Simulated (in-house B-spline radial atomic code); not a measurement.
# S¹⁵⁺: other nuclei and constants

Thought experiments on S¹⁵⁺: change the model or size of the nucleus and the speed of light, one thing at a time, and follow the levels.

The numbers are computed with in-house B-spline radial atomic code version 1 (Dirac-Hartree-Fock, average of configuration, Fermi nucleus, basis-set limit), except any that are marked as measured or tabulated.

**1. The system**

| Item | Value |
| --- | --- |
| element | sulfur (Z = 16) |
| charge | +15 |
| electrons | 1 |
| configuration | 1s1 |
| Hamiltonian | Dirac-Coulomb |
| nucleus | Fermi, rms radius 3.261 fm |

The run's settings:

```ini
Z = 16
electrons = 1.0
configuration = 1s1
hamiltonian = dirac
method = hf
spin_polarised = False
nucleus = fermi
rms_radius = 3.2611
mass_number = 32
atomic_mass = 31.97207117354
speed_of_light = 137.035999084
```

From the earlier run of the reference: total energy -128.439051 hartree (electron-nucleus part -257.7622, recoil term 0.002203770). Levels, eight at most:

```
orbital  occupation  energy (eV)  <r> (bohr)
  1s1/2           1     -3495.00     0.09332
```

**2. Gaussian nucleus**

Settings: those of step 1 with these lines changed.

```diff
@@ -6,3 +6,3 @@
 spin_polarised = False
-nucleus = fermi
+nucleus = gauss
 rms_radius = 3.2611
```

The program writes no log. Results of the run, from its result record (rounded, main fields):

```text
status: converged
iterations: 2
energy [hartree]: {"total": -128.439050884, "kinetic": 129.323168129, "nuclear": -257.762219013}
qed [hartree]: {"self_energy": 0.02977314, "uehling": -0.001973635, "wichmann_kroll": 4.701387e-06}
recoil [hartree]: 0.00220377
total_with_corrections [hartree]: -128.409042907
orbitals [hartree, bohr; first row names the columns]:
  - ["name", "occ", "eps", "<r>"]
  - ["1s1/2", 1.0, -128.43905088, 0.093323]
sum_r [bohr^k]: {"-1": 16.11015, "1": 0.09332266, "2": 0.01162545}
energy_minus_base [hartree]: -4.12009342e-08
energy_minus_base_with_corrections [hartree]: -4.1909999e-08
```

Run time: 0.1 s. Hardware: 1 thread, shared host.

energy_minus_base is the energy less that of the reference run.

**3. Uniform sphere**

Settings: those of step 2 with these lines changed.

```diff
@@ -6,3 +6,3 @@
 spin_polarised = False
-nucleus = gauss
+nucleus = sphere
 rms_radius = 3.2611
```

From the record:

```text
status: converged
iterations: 2
energy [hartree]: {"total": -128.439050783, "kinetic": 129.323167621, "nuclear": -257.762218404}
qed [hartree]: {"self_energy": 0.02977314, "uehling": -0.001973632, "wichmann_kroll": 4.701386e-06}
recoil [hartree]: 0.00220377
total_with_corrections [hartree]: -128.409042802
orbitals [hartree, bohr; first row names the columns]:
  - ["name", "occ", "eps", "<r>"]
  - ["1s1/2", 1.0, -128.43905078, 0.093323]
sum_r [bohr^k]: {"-1": 16.11015, "1": 0.09332266, "2": 0.01162545}
energy_minus_base [hartree]: 5.97095777e-08
energy_minus_base_with_corrections [hartree]: 6.25300061e-08
```

It took 0.09 s on 1 thread, shared host.

**4. Nearly point-like nucleus (rms radius 0.01 fm)**

Settings: those of step 3 with these lines changed.

```diff
@@ -6,4 +6,4 @@
 spin_polarised = False
-nucleus = sphere
-rms_radius = 3.2611
+nucleus = gauss
+rms_radius = 0.01
 mass_number = 32
```

From the record:

```text
status: converged
iterations: 2
energy [hartree]: {"total": -128.439234127, "kinetic": 129.323752097, "nuclear": -257.762986224, "coulomb": 8.881784197e-16}
qed [hartree]: {"self_energy": 0.02977314, "uehling": -0.001973867, "wichmann_kroll": 4.701752e-06}
recoil [hartree]: 0.002203773
total_with_corrections [hartree]: -128.409226378
orbitals [hartree, bohr; first row names the columns]:
  - ["name", "occ", "eps", "<r>"]
  - ["1s1/2", 1.0, -128.43923413, 0.093323]
sum_r [bohr^k]: {"-1": 16.11019, "1": 0.09332253, "2": 0.01162542}
energy_minus_base [hartree]: -0.000183284134
energy_minus_base_with_corrections [hartree]: -0.00018351331
```

Run time: 0.22 s. Hardware: 1 thread, shared host.

**5. Rms radius × 0.98**

Settings: those of step 4 with these lines changed.

```diff
@@ -6,4 +6,4 @@
 spin_polarised = False
-nucleus = gauss
-rms_radius = 0.01
+nucleus = fermi
+rms_radius = 3.1959
 mass_number = 32
```

From the record:

```text
status: converged
iterations: 2
energy [hartree]: {"total": -128.439058047, "kinetic": 129.323190792, "nuclear": -257.762248838, "coulomb": -8.881784197e-16}
qed [hartree]: {"self_energy": 0.02977314, "uehling": -0.001973643, "wichmann_kroll": 4.701401e-06}
recoil [hartree]: 0.00220377
total_with_corrections [hartree]: -128.409050077
orbitals [hartree, bohr; first row names the columns]:
  - ["name", "occ", "eps", "<r>"]
  - ["1s1/2", 1.0, -128.43905805, 0.093323]
sum_r [bohr^k]: {"-1": 16.11015, "1": 0.09332266, "2": 0.01162545}
energy_minus_base [hartree]: -7.20384153e-06
energy_minus_base_with_corrections [hartree]: -7.21183e-06
```

Wall time 0.12 s (1 thread, shared host).

**6. Rms radius × 1.02**

Settings: those of step 5 with these lines changed.

```diff
@@ -7,3 +7,3 @@
 nucleus = fermi
-rms_radius = 3.1959
+rms_radius = 3.3263
 mass_number = 32
```

From the record:

```text
status: converged
iterations: 2
energy [hartree]: {"total": -128.439043496, "kinetic": 129.323144607, "nuclear": -257.762188102, "coulomb": -1.7763568394e-15}
qed [hartree]: {"self_energy": 0.02977314, "uehling": -0.001973626, "wichmann_kroll": 4.701372e-06}
recoil [hartree]: 0.00220377
total_with_corrections [hartree]: -128.40903551
orbitals [hartree, bohr; first row names the columns]:
  - ["name", "occ", "eps", "<r>"]
  - ["1s1/2", 1.0, -128.4390435, 0.093323]
sum_r [bohr^k]: {"-1": 16.11015, "1": 0.09332267, "2": 0.01162545}
energy_minus_base [hartree]: 7.34693529e-06
energy_minus_base_with_corrections [hartree]: 7.35524e-06
```

It took 0.12 s on 1 thread, shared host.

**7. Speed of light × 0.95**

The run's settings:

```ini
Z = 16
electrons = 1.0
configuration = 1s1
hamiltonian = dirac
method = hf
spin_polarised = False
nucleus = fermi
rms_radius = 3.2611
mass_number = 32
atomic_mass = 31.97207117354
speed_of_light = 130.1841991298
```

From the record:

```text
status: converged
iterations: 2
energy [hartree]: {"total": -128.486863135, "kinetic": 129.467992204, "nuclear": -257.954855339, "coulomb": 8.881784197e-16}
orbitals [hartree, bohr; first row names the columns]:
  - ["name", "occ", "eps", "<r>"]
  - ["1s1/2", 1.0, -128.48686313, 0.093276]
sum_r [bohr^k]: {"-1": 16.12219, "1": 0.09327631, "2": 0.01161536}
energy_minus_base [hartree]: -0.0478122918
```

It took 0.04 s on 1 thread, shared host.

**8. Results**

All values are changes from the reference run; energy changes under 3e-06 eV count as noise.

| change | Δ total energy (eV) | Δ 1s1/2 level (eV) |
| --- | --- | --- |
| Gaussian nucleus | below noise | below noise |
| uniform sphere | below noise | below noise |
| nearly point-like nucleus (rms radius 0.01 fm) | -0.004987 | -0.004987 |
| rms radius × 0.98 | -0.000196 | -0.000196 |
| rms radius × 1.02 | +0.0001999 | +0.0001999 |
| speed of light × 0.95 | -1.301 | -1.301 |

**Reading.** The largest shift, -1.301 eV, belongs to the run "speed of light × 0.95". A radius 2 % larger raises the energy by 0.000200 eV, and one 2 % smaller lowers it by 0.000196 eV. At a fixed rms radius the shape of the nuclear charge matters less than that: at most 1.6e-06 eV.
